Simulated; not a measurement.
# Li2Si3: a trial structure relaxed, part 2 of 4

Aim: relax Li2Si3 from this start, A-type sesquioxide type (P-3m1, No. 164), and see where it ends.

DFT PBE, scalar-relativistic, plane waves, PAW.

## 3. Rough relaxation on the coarse mesh

Contents of input.yaml:

```yaml
crystal:
  lattice:
    - [3.6841798043, 0.0, 0.0]
    - [-1.8420899021, 3.1905933026, 0.0]
    - [0.0, 0.0, 5.73198533]
  atoms:
    - { symbol: Li, position: [0.3333333333, 0.6666666667, 0.245] }
    - { symbol: Li, position: [0.6666666667, 0.3333333333, 0.755] }
    - { symbol: Si, position: [0.0, 0.0, 0.0] }
    - { symbol: Si, position: [0.3333333333, 0.6666666667, 0.645] }
    - { symbol: Si, position: [0.6666666667, 0.3333333333, 0.355] }
basis:
  ecutwfc: 420
kpoints:
  mp_grid: { grid: [6, 6, 4] }
hamiltonian:
  xc: pbe
scf:
  occupations: { method: gaussian, width: 0.1 }
  lower_state_search: "off"
output:
  forces: true
  stress: true
  eigenvalues: true
relax:
  adjacent_minimum: "off"
  f_tol: 0.04
  max_steps: 70
  cell: { stress_tol: 0.4 }
```

Launch:

```
$ dft run input.yaml --threads 1 --pin off --max-ram 2560MiB --backend cpu --events-out ev --progress --plain --runs-dir out
```

The log of the run:

```text
Warning: RAYON_NUM_THREADS=1 ignored (pool sized by the plan → 1); use --threads N
Engine: dft, aarch64-unknown-linux-gnu
Pseudopotentials: kind: paw
Pseudopotential: Li, paw, valence charge 3, recommended cutoff 420 eV (normal), Li.paw
Pseudopotential: Si, paw, valence charge 4, recommended cutoff 420 eV (normal), Si.paw
Functional definition: PBE
  parameter kappa = 0.804
  parameter beta = 0.06672455060314922
  exchange = pbe_x(kappa = kappa, mu = beta*pi^2/3)
  correlation = pbe_c(beta = beta)
Crystal: 5 atoms, lattice volume = 67.378 Å³
Basis set: ecut = 420 eV, 1339 PW (Γ), exchange–correlation on 50×50×80 points (8 copies of the dense FFT grid, shifted against one another)
Bands: 14, of which v1, the nominal top of the filled ones, is band 9 counted from 1 (8 counted from 0)
Symmetry: 12 space group operations
Space group: P-3m1 (ITA 164), of the structure as read, at distance tolerance 4.1e-5 Å
k-points: 24 of 144
Non-local potential: Li, projectors of the file, l = 0: 3, l = 1: 2, l = 2: 1
Non-local potential: Si, projectors of the file, l = 0: 2, l = 1: 2, l = 2: 2
PAW form: soft (Blöchl's): semilocal exchange-correlation on the pseudo side does not see the compensation charge
PAW one-centre angular grid: Li, 110 points (default); XC on 64 Gauss nodes
PAW one-centre angular grid: Si, 110 points (default); XC on 64 Gauss nodes
Initial density: superposition of atomic densities (neutral atoms: chi_scale 0, normalization atom), corrected by the library's trained network
Initial wavefunctions: pseudopotential atomic-orbital guess
Functional: x = pbe(κ = 0.804, μ = 0.2195149727645171), c = pbe(β = 0.06672455060314922)
SCF iter   1: F=—  HF=-2314.139001 eV  |F-HF|=—  |Δ(HF+E_count)|=         —  Δρ=2.31e-3  dr2=9.08e-3  ethr=1.77e-3  ⟨swp⟩=5.7  Hψ=2089  notcnv=0
preconditioner: auto → none  [insulator: Δε(μ)=0.107 eV  Ē_g=7.617 eV  σ=0.100 eV  W_gap=0.55  n_scr=8 (ndim 8)  ℏωp=16.9 eV  f_vac=0.000  D(μ)=2.37/eV (n_scr^D=22)  ε∞_Penn≈5.9]
SCF iter   2: F=—  HF=-2314.137499 eV  |F-HF|=—  |Δ(HF+E_count)|=   1.50e-3  Δρ=8.53e-4  dr2=5.29e-4  ethr=5.04e-5  ⟨swp⟩=1.0  Hψ=528  notcnv=0
SCF iter   3: F=—  HF=-2314.137580 eV  |F-HF|=—  |Δ(HF+E_count)|=   8.11e-5  Δρ=3.22e-4  dr2=1.46e-4  ethr=2.94e-6  ⟨swp⟩=2.2  Hψ=457  notcnv=0
SCF iter   4: F=—  HF=-2314.137585 eV  |F-HF|=—  |Δ(HF+E_count)|=   5.87e-6  Δρ=1.18e-4  dr2=5.14e-6  ethr=8.11e-7  ⟨swp⟩=2.2  Hψ=405  notcnv=0
SCF iter   5: F=—  HF=-2314.137582 eV  |F-HF|=—  |Δ(HF+E_count)|=   3.03e-6  Δρ=1.31e-5  dr2=8.12e-8  ethr=2.86e-8  ⟨swp⟩=2.5  Hψ=516  notcnv=0
SCF iter   6: F=-2314.137583 eV  HF=-2314.137583 eV  |F-HF|=3.50e-9  |Δ(HF+E_count)|=   7.19e-8  Δρ=1.59e-6  dr2=4.74e-9  ethr=4.51e-10  ⟨swp⟩=4.1  Hψ=1445  notcnv=0
SCF 1 converged in 6 iterations: F = -2314.137583 eV  dr2 = 4.74e-9
relax step   1: F+E_penalty+E_count = -2314.13758251 eV  Δ(F+E_penalty+E_count) = +0.000e0 eV  max|allowed force component| = 1.690e0 eV/Å  Δτ_max = 0.0000 Å  P = +11.434 GPa  Ω = 67.378 Å³  (6 SCF iters, dr2 threshold 1.00e-7 eV, accepted)
Crystal: 5 atoms, lattice volume = 69.534 Å³
Basis set: ecut = 420 eV, 1351 PW (Γ), exchange–correlation on 50×50×80 points (8 copies of the dense FFT grid, shifted against one another)
Initial density: handed on by an earlier stage of this run
Initial wavefunctions: those handed on with the density
iter 1 solved again at ethr=2.42e-3 eV; its pass at ethr=3.10e-3 eV (dr2=4.36e-1 eV) is discarded
SCF iter   1: F=—  HF=-2315.228988 eV  |F-HF|=—  |Δ(HF+E_count)|=         —  Δρ=1.20e-2  dr2=4.38e-1  ethr=2.42e-3  ⟨swp⟩=1.0  Hψ=2453  notcnv=0
preconditioner: auto → none  [metal: Δε(μ)=0.102 eV  Ē_g=7.595 eV  σ=0.100 eV  W_gap=0.50  n_scr=8 (ndim 8)  ℏωp=16.7 eV  f_vac=0.000  D(μ)=1.04/eV (n_scr^D=2)]
SCF iter   2: F=—  HF=-2315.134406 eV  |F-HF|=—  |Δ(HF+E_count)|=   9.46e-2  Δρ=3.41e-3  dr2=1.10e-2  ethr=2.42e-3  ⟨swp⟩=2.3  Hψ=550  notcnv=0
SCF iter   3: F=—  HF=-2315.132336 eV  |F-HF|=—  |Δ(HF+E_count)|=   2.07e-3  Δρ=1.37e-3  dr2=1.37e-3  ethr=6.10e-5  ⟨swp⟩=2.2  Hψ=567  notcnv=0
SCF iter   4: F=—  HF=-2315.132529 eV  |F-HF|=—  |Δ(HF+E_count)|=   1.93e-4  Δρ=5.64e-4  dr2=1.96e-4  ethr=7.63e-6  ⟨swp⟩=1.4  Hψ=368  notcnv=0
SCF iter   5: F=—  HF=-2315.132558 eV  |F-HF|=—  |Δ(HF+E_count)|=   2.89e-5  Δρ=9.37e-5  dr2=4.95e-6  ethr=1.09e-6  ⟨swp⟩=2.6  Hψ=485  notcnv=0
SCF iter   6: F=-2315.132560 eV  HF=-2315.132560 eV  |F-HF|=1.04e-8  |Δ(HF+E_count)|=   2.23e-6  Δρ=9.19e-6  dr2=3.63e-8  ethr=2.78e-9  ⟨swp⟩=7.3  Hψ=1888  notcnv=0
SCF 2 converged in 6 iterations: F = -2315.132560 eV  dr2 = 3.63e-8
relax step   2: F+E_penalty+E_count = -2315.13255983 eV  Δ(F+E_penalty+E_count) = -9.950e-1 eV  max|allowed force component| = 1.282e0 eV/Å  Δτ_max = 0.1408 Å  P = +5.529 GPa  Ω = 69.534 Å³  energy of the carried Pulay correction = -2.448e-4 eV  (6 SCF iters, dr2 threshold 5.00e-7 eV, accepted)
Crystal: 5 atoms, lattice volume = 70.013 Å³
Basis set: ecut = 420 eV, 1385 PW (Γ), exchange–correlation on 50×50×80 points (8 copies of the dense FFT grid, shifted against one another)
iter 1 solved again at ethr=1.62e-3 eV; its pass at ethr=3.10e-3 eV (dr2=2.92e-1 eV) is discarded
SCF iter   1: F=—  HF=-2315.796140 eV  |F-HF|=—  |Δ(HF+E_count)|=         —  Δρ=1.00e-2  dr2=2.94e-1  ethr=1.62e-3  ⟨swp⟩=1.0  Hψ=2539  notcnv=0
preconditioner: auto → none  [metal: Δε(μ)=0.063 eV  Ē_g=7.666 eV  σ=0.100 eV  W_gap=0.34  n_scr=8 (ndim 8)  ℏωp=16.6 eV  f_vac=0.000  D(μ)=2.52/eV (n_scr^D=22)]
SCF iter   2: F=—  HF=-2315.728396 eV  |F-HF|=—  |Δ(HF+E_count)|=   6.77e-2  Δρ=2.87e-3  dr2=8.25e-3  ethr=1.62e-3  ⟨swp⟩=2.4  Hψ=628  notcnv=0  defer=1
SCF iter   3: F=—  HF=-2315.727031 eV  |F-HF|=—  |Δ(HF+E_count)|=   1.37e-3  Δρ=1.28e-3  dr2=9.65e-4  ethr=4.58e-5  ⟨swp⟩=2.4  Hψ=549  notcnv=0  defer=1
SCF iter   4: F=—  HF=-2315.727236 eV  |F-HF|=—  |Δ(HF+E_count)|=   2.05e-4  Δρ=3.71e-4  dr2=5.47e-5  ethr=5.36e-6  ⟨swp⟩=2.2  Hψ=541  notcnv=0  defer=1
SCF iter   5: F=—  HF=-2315.727240 eV  |F-HF|=—  |Δ(HF+E_count)|=   4.39e-6  Δρ=5.76e-5  dr2=1.12e-6  ethr=3.04e-7  ⟨swp⟩=2.5  Hψ=559  notcnv=0  defer=1
SCF iter   6: F=-2315.727241 eV  HF=-2315.727241 eV  |F-HF|=6.35e-9  |Δ(HF+E_count)|=   1.29e-6  Δρ=6.11e-6  dr2=1.30e-8  ethr=2.78e-9  ⟨swp⟩=7.7  Hψ=2069  notcnv=0
SCF 3 converged in 6 iterations: F = -2315.727241 eV  dr2 = 1.30e-8
relax step   3: F+E_penalty+E_count = -2315.72724133 eV  Δ(F+E_penalty+E_count) = -5.947e-1 eV  max|allowed force component| = 8.985e-1 eV/Å  Δτ_max = 0.1506 Å  P = +2.835 GPa  Ω = 70.013 Å³  energy of the carried Pulay correction = -2.981e-4 eV  (6 SCF iters, dr2 threshold 5.00e-7 eV, accepted)
Crystal: 5 atoms, lattice volume = 69.661 Å³
Basis set: ecut = 420 eV, 1373 PW (Γ), exchange–correlation on 50×50×80 points (8 copies of the dense FFT grid, shifted against one another)
iter 1 solved again at ethr=1.73e-3 eV; its pass at ethr=3.10e-3 eV (dr2=3.12e-1 eV) is discarded
SCF iter   1: F=—  HF=-2316.091199 eV  |F-HF|=—  |Δ(HF+E_count)|=         —  Δρ=1.11e-2  dr2=3.16e-1  ethr=1.73e-3  ⟨swp⟩=1.0  Hψ=2656  notcnv=0
preconditioner: auto → none  [insulator: Δε(μ)=0.175 eV  Ē_g=7.744 eV  σ=0.100 eV  W_gap=0.55  n_scr=8 (ndim 8)  ℏωp=16.6 eV  f_vac=0.000  D(μ)=1.49/eV (n_scr^D=8)  ε∞_Penn≈5.6]
SCF iter   2: F=—  HF=-2316.003183 eV  |F-HF|=—  |Δ(HF+E_count)|=   8.80e-2  Δρ=2.66e-3  dr2=6.59e-3  ethr=1.73e-3  ⟨swp⟩=2.5  Hψ=612  notcnv=0  defer=1
SCF iter   3: F=—  HF=-2316.002418 eV  |F-HF|=—  |Δ(HF+E_count)|=   7.65e-4  Δρ=1.29e-3  dr2=7.21e-4  ethr=3.66e-5  ⟨swp⟩=2.2  Hψ=599  notcnv=0  defer=1
SCF iter   4: F=—  HF=-2316.002786 eV  |F-HF|=—  |Δ(HF+E_count)|=   3.68e-4  Δρ=1.88e-4  dr2=1.08e-5  ethr=4.01e-6  ⟨swp⟩=2.2  Hψ=495  notcnv=0  defer=1
SCF iter   5: F=—  HF=-2316.002752 eV  |F-HF|=—  |Δ(HF+E_count)|=   3.35e-5  Δρ=3.89e-5  dr2=4.76e-7  ethr=5.99e-8  ⟨swp⟩=2.1  Hψ=522  notcnv=0  defer=1
SCF iter   6: F=-2316.002753 eV  HF=-2316.002753 eV  |F-HF|=1.53e-9  |Δ(HF+E_count)|=   7.06e-7  Δρ=3.04e-6  dr2=4.39e-9  ethr=2.64e-9  ⟨swp⟩=5.6  Hψ=2072  notcnv=0
SCF 4 converged in 6 iterations: F = -2316.002753 eV  dr2 = 4.39e-9
relax step   4: F+E_penalty+E_count = -2316.00275282 eV  Δ(F+E_penalty+E_count) = -2.755e-1 eV  max|allowed force component| = 2.752e-1 eV/Å  Δτ_max = 0.1967 Å  P = +2.047 GPa  Ω = 69.661 Å³  energy of the carried Pulay correction = -2.590e-4 eV  (6 SCF iters, dr2 threshold 5.00e-7 eV, accepted)
Crystal: 5 atoms, lattice volume = 70.531 Å³
iter 1 solved again at ethr=6.22e-5 eV; its pass at ethr=3.10e-3 eV (dr2=1.12e-2 eV) is discarded
SCF iter   1: F=—  HF=-2316.049675 eV  |F-HF|=—  |Δ(HF+E_count)|=         —  Δρ=2.88e-3  dr2=1.14e-2  ethr=6.22e-5  ⟨swp⟩=1.5  Hψ=2584  notcnv=0
preconditioner: auto → none  [metal: Δε(μ)=0.043 eV  Ē_g=7.697 eV  σ=0.100 eV  W_gap=0.23  n_scr=8 (ndim 8)  ℏωp=16.5 eV  f_vac=0.000  D(μ)=2.11/eV (n_scr^D=20)]
SCF iter   2: F=—  HF=-2316.047334 eV  |F-HF|=—  |Δ(HF+E_count)|=   2.34e-3  Δρ=1.17e-3  dr2=7.64e-4  ethr=6.22e-5  ⟨swp⟩=2.5  Hψ=472  notcnv=0
SCF iter   3: F=—  HF=-2316.047308 eV  |F-HF|=—  |Δ(HF+E_count)|=   2.61e-5  Δρ=4.12e-4  dr2=9.01e-5  ethr=4.24e-6  ⟨swp⟩=2.2  Hψ=507  notcnv=0
SCF iter   4: F=—  HF=-2316.047270 eV  |F-HF|=—  |Δ(HF+E_count)|=   3.72e-5  Δρ=8.30e-5  dr2=3.06e-6  ethr=5.01e-7  ⟨swp⟩=2.3  Hψ=459  notcnv=0
iter 5 did not close the SCF: its close was put off for the readings that it lacked (scf_convergence_deferred on its scf_iter line)
SCF iter   5: F=-2316.047272 eV  HF=-2316.047272 eV  |F-HF|=5.51e-9  |Δ(HF+E_count)|=   1.47e-6  Δρ=7.08e-6  dr2=2.46e-8  ethr=1.70e-8  ⟨swp⟩=2.5  Hψ=549  notcnv=0
SCF iter   6: F=-2316.047272 eV  HF=-2316.047272 eV  |F-HF|=1.82e-11  |Δ(HF+E_count)|=   9.25e-9  Δρ=4.61e-7  dr2=8.68e-11  ethr=1.36e-10  ⟨swp⟩=3.4  Hψ=1725  notcnv=0
SCF 5 converged in 6 iterations: F = -2316.047272 eV  dr2 = 8.68e-11
relax step   5: F+E_penalty+E_count = -2316.04727196 eV  Δ(F+E_penalty+E_count) = -4.452e-2 eV  max|allowed force component| = 1.243e-1 eV/Å  Δτ_max = 0.0719 Å  P = +1.274 GPa  Ω = 70.531 Å³  energy of the carried Pulay correction = -3.554e-4 eV  (6 SCF iters, dr2 threshold 5.00e-7 eV, accepted)
Crystal: 5 atoms, lattice volume = 72.094 Å³
Basis set: ecut = 420 eV, 1397 PW (Γ), exchange–correlation on 50×50×80 points (8 copies of the dense FFT grid, shifted against one another)
iter 1 solved again at ethr=3.72e-5 eV; its pass at ethr=3.10e-3 eV (dr2=6.70e-3 eV) is discarded
SCF iter   1: F=—  HF=-2316.061794 eV  |F-HF|=—  |Δ(HF+E_count)|=         —  Δρ=1.98e-3  dr2=6.84e-3  ethr=3.72e-5  ⟨swp⟩=1.2  Hψ=2536  notcnv=0
preconditioner: auto → none  [metal: Δε(μ)=0.033 eV  Ē_g=7.596 eV  σ=0.100 eV  W_gap=0.18  n_scr=8 (ndim 8)  ℏωp=16.4 eV  f_vac=0.000  D(μ)=2.03/eV (n_scr^D=20)]
SCF iter   2: F=—  HF=-2316.060237 eV  |F-HF|=—  |Δ(HF+E_count)|=   1.56e-3  Δρ=7.04e-4  dr2=3.87e-4  ethr=3.72e-5  ⟨swp⟩=2.4  Hψ=434  notcnv=0
SCF iter   3: F=—  HF=-2316.060175 eV  |F-HF|=—  |Δ(HF+E_count)|=   6.25e-5  Δρ=2.35e-4  dr2=3.31e-5  ethr=2.15e-6  ⟨swp⟩=2.6  Hψ=522  notcnv=0
SCF iter   4: F=—  HF=-2316.060181 eV  |F-HF|=—  |Δ(HF+E_count)|=   5.88e-6  Δρ=5.46e-5  dr2=1.34e-6  ethr=1.84e-7  ⟨swp⟩=2.5  Hψ=544  notcnv=0
iter 5 did not close the SCF: its close was put off for the readings that it lacked (scf_convergence_deferred on its scf_iter line)
SCF iter   5: F=-2316.060182 eV  HF=-2316.060182 eV  |F-HF|=1.26e-8  |Δ(HF+E_count)|=   1.16e-6  Δρ=6.02e-6  dr2=1.89e-8  ethr=7.43e-9  ⟨swp⟩=2.9  Hψ=580  notcnv=0
SCF iter   6: F=-2316.060182 eV  HF=-2316.060182 eV  |F-HF|=1.69e-10  |Δ(HF+E_count)|=   1.53e-8  Δρ=6.54e-7  dr2=2.29e-10  ethr=1.05e-10  ⟨swp⟩=2.9  Hψ=1389  notcnv=0
SCF 6 converged in 6 iterations: F = -2316.060182 eV  dr2 = 2.29e-10
relax step   6: F+E_penalty+E_count = -2316.06018169 eV  Δ(F+E_penalty+E_count) = -1.291e-2 eV  max|allowed force component| = 2.695e-2 eV/Å  Δτ_max = 0.0393 Å  P = +0.004 GPa  Ω = 72.094 Å³  energy of the carried Pulay correction = -5.256e-4 eV  (6 SCF iters, dr2 threshold 5.00e-7 eV, accepted)
Basis set: ecut = 420 eV, 1397 PW (Γ), exchange–correlation on 60×60×72 points (8 copies of the dense FFT grid, shifted against one another)
Initial wavefunctions: pseudopotential atomic-orbital guess (no wavefunctions were taken with the density)
iter 1 solved again at ethr=4.55e-8 eV; its pass at ethr=3.10e-3 eV (dr2=8.18e-6 eV) is discarded
SCF iter   1: F=—  HF=-2316.063945 eV  |F-HF|=—  |Δ(HF+E_count)|=         —  Δρ=3.95e-4  dr2=3.90e-6  ethr=4.55e-8  ⟨swp⟩=3.0  Hψ=3024  notcnv=0
preconditioner: auto → none  [metal: Δε(μ)=0.033 eV  Ē_g=7.594 eV  σ=0.100 eV  W_gap=0.18  n_scr=8 (ndim 8)  ℏωp=16.4 eV  f_vac=0.000  D(μ)=2.00/eV (n_scr^D=20)]
SCF iter   2: F=—  HF=-2316.064355 eV  |F-HF|=—  |Δ(HF+E_count)|=   4.10e-4  Δρ=1.98e-4  dr2=9.82e-7  ethr=2.17e-8  ⟨swp⟩=3.0  Hψ=588  notcnv=0
SCF iter   3: F=—  HF=-2316.064480 eV  |F-HF|=—  |Δ(HF+E_count)|=   1.25e-4  Δρ=3.56e-6  dr2=2.82e-9  ethr=1.78e-11  ⟨swp⟩=4.8  Hψ=1787  notcnv=0
iter 4 did not close the SCF: its close was put off for the readings that it lacked (scf_convergence_deferred on its scf_iter line)
SCF iter   4: F=-2316.064480 eV  HF=-2316.064480 eV  |F-HF|=3.28e-10  |Δ(HF+E_count)|=   1.88e-8  Δρ=7.22e-7  dr2=7.12e-10  ethr=1.57e-11  ⟨swp⟩=2.0  Hψ=505  notcnv=0
iter 5 did not close the SCF: its close was put off for the readings that it lacked (scf_convergence_deferred on its scf_iter line)
SCF iter   5: F=-2316.064480 eV  HF=-2316.064480 eV  |F-HF|=3.73e-11  |Δ(HF+E_count)|=  2.64e-11  Δρ=2.54e-7  dr2=4.27e-11  ethr=3.95e-12  ⟨swp⟩=2.0  Hψ=465  notcnv=0
SCF iter   6: F=-2316.064480 eV  HF=-2316.064480 eV  |F-HF|=2.27e-12  |Δ(HF+E_count)|=  5.32e-11  Δρ=5.68e-8  dr2=1.47e-12  ethr=1.00e-12  ⟨swp⟩=2.0  Hψ=888  notcnv=0
SCF 7 converged in 6 iterations: F = -2316.064480 eV  dr2 = 1.47e-12
relax step   7: F+E_penalty+E_count = -2316.06447997 eV  Δ(F+E_penalty+E_count) = -4.298e-3 eV  max|allowed force component| = 2.697e-2 eV/Å  Δτ_max = 0.0000 Å  P = +0.074 GPa  Ω = 72.094 Å³  stress off target by 1.85e-1 GPa  SCF on the basis re-selected at this cell (its energy is not comparable with the rows above)  (6 SCF iters)
basis re-selected at this cell: Δ(F+E_penalty+E_count) = -4.298e-3 eV, ΔP = +0.070 GPa vs the last step (what re-selecting the basis moved, of the pressure what is left beyond the Pulay correction that the steps carried, after the strain that the cell walked since its last selection, with what the two solves' SCF thresholds leave and, on support functions, any second-order correction that the steps lacked; it is no measure of the basis error at this ecutwfc). The dense FFT grid was sized anew with the basis: this SCF ran on 30×30×36 points, the steps before it on 25×25×40, so part of this shift can come from that change (see relax.cell in the input reference). This SCF's stress stands 1.85e-1 GPa from its target on what of the cell is left free (relax.cell.stress_tol is 4.00e-1 GPa) and its largest allowed force component is 2.70e-2 eV/Å (relax.f_tol is 4.00e-2 eV/Å): within both
SCF converged after 6 iterations
Free energy (F): -2316.064480 eV
Harris-Foulkes:  -2316.064480 eV  (|F-HF|=2.27e-12)
Internal energy: -2316.054483 eV  (E = F + TS)
E sigma→0 (E₀):  -2316.059482 eV
Entropy (-TS):   -0.009996 eV (-1.999 meV/atom)
Fermi energy:    6.758880 eV
--- Per-component energies (eV) ---
  E_band       = -123.210175
  E_kinetic    = 163.643007
  E_local      = -260.181434  (includes V_loc(G=0)·N_el)
  E_nonlocal   = 10.854307
  E_hartree    = 81.209966
  E_xc         = -187.477020
  E_vxc        = -168.477533  (∫ρ·V_xc dr)
  E_paw        = -1578.971635  (= ΣΔE_a)
  E_vpaw       = -31.468495  (= ΣTr[D̂ρ^β])
  E_aug_tail   = 0.000044  (compensation charges beyond the density's cutoff)
  E_ewald      = -545.131718
  E_smearing   = -0.009996  (= −TS)
  E_closure    = 0.000000  (closes the sum)
  Σ components = -2316.064480   (vs F -2316.064480, Δ=0.00e0)
--- Forces (eV/Å), atoms counted from 1 ---
  atom   1  Li     0.00000000    -0.00000000     0.00488511
  atom   2  Li    -0.00000000     0.00000000    -0.00488511
  atom   3  Si     0.00000000     0.00000000     0.00000000
  atom   4  Si    -0.00000000     0.00000000    -0.02697465
  atom   5  Si     0.00000000    -0.00000000     0.02697465
  max |Σ_I F_I| component: 1.16e-17 eV/Å
--- Stress (GPa, compression-positive) ---
        0.018277      -0.000000       0.000000
       -0.000000       0.018277       0.000000
        0.000000       0.000000       0.185033
  P = ⅓ Tr σ = 0.0739 GPa (0.739 kbar)
--- Band table (eV; the first three rows and the last of 24) ---
  k-point 0: bands = ["-38.6971", "-38.6629", "-4.2518", "0.2777", "1.0068", "5.7166", "5.7166", "6.2912", "6.2912", "7.7626", "8.1614", "10.8431", "10.8431", "10.9170"]
  k-point 1: bands = ["-38.6969", "-38.6630", "-3.9728", "-1.4500", "3.2585", "5.9312", "5.9312", "6.5426", "6.5426", "7.2479", "8.7209", "9.1961", "9.1961", "10.1728"]
  k-point 2: bands = ["-38.6968", "-38.6631", "-3.3990", "-2.6153", "5.6835", "6.1983", "6.1983", "6.2293", "7.0669", "7.0669", "7.9707", "7.9707", "8.3880", "9.7792"]
  k-point 23: bands = ["-38.6792", "-38.6792", "-0.8250", "-0.8250", "-0.6365", "2.2893", "2.4994", "2.4994", "9.5311", "9.6746", "9.6746", "10.9175", "10.9175", "11.1176"]
--- Relaxed structure (6 steps of the walk, 6 accepted, 1 SCFs on fresh bases) ---
  F+E_penalty+E_count = -2316.06447997 eV   max|allowed force component| = 2.697e-2 eV/Å   (the final SCF, on the basis selected at the relaxed cell)
  cell:  # Å, volume = 72.0935 Å³
    - [4.067981684730414, -3.187479161233638e-11, -1.918086591230803e-33]
    - [-2.033990842337603, 3.522975481122295, -2.2625066965225417e-33]
    - [-2.9842311686300066e-33, -5.787599842191527e-33, 5.030460232108346]
  atoms:
    - { symbol: Li, position: [0.3333333333333333, 0.6666666666666665, 0.1444791663704183] }
    - { symbol: Li, position: [0.6666666666666666, 0.33333333333333326, 0.8555208336295814] }
    - { symbol: Si, position: [2.868210496287213e-34, 2.042273132467078e-34, 0.0] }
    - { symbol: Si, position: [0.3333333333333333, 0.6666666666666665, 0.6346269790296596] }
    - { symbol: Si, position: [0.6666666666666666, 0.33333333333333326, 0.3653730209703403] }
```

Run time: 11 s. Hardware: 1 thread of Arm Neoverse V2, shared host; peak memory 0.33 GiB.

The steps of the relaxation:

| step | E - E(step 1) (eV/cell) | largest force component (eV/Å) | pressure (GPa) | volume (Å³) |
| --- | --- | --- | --- | --- |
| 1 | 0.0000 | 1.6899 | 11.43 | 67.38 |
| 2 | -0.9950 | 1.2815 | 5.53 | 69.53 |
| 3 | -1.5897 | 0.8985 | 2.84 | 70.01 |
| 4 | -1.8652 | 0.2752 | 2.05 | 69.66 |
| 5 | -1.9097 | 0.1243 | 1.27 | 70.53 |
| 6 | -1.9226 | 0.0270 | 0.00 | 72.09 |
| 7 | -1.9269 | 0.0270 | 0.07 | 72.09 |

Step 1 is the start. Step 7 repeats the geometry before it on a plane-wave basis chosen anew for that cell, so its energy need not be comparable with the rows above.

|  | before | after | change |
| --- | --- | --- | --- |
| a (Å) | 3.684 | 4.068 | +10.4 % |
| b (Å) | 3.684 | 4.068 | +10.4 % |
| c (Å) | 5.732 | 5.030 | -12.2 % |
| volume (Å³/atom) | 13.48 | 14.42 | +7.0 % |
| shortest distance (Å) | 2.219 | 2.459 | +10.8 % |
| space group (0.01 Å) | P-3m1 | P-3m1 | same |

The run keeps the 12 symmetry operations of the start, so it could not have lowered the symmetry.

(Part 2 of 4 ends here.)
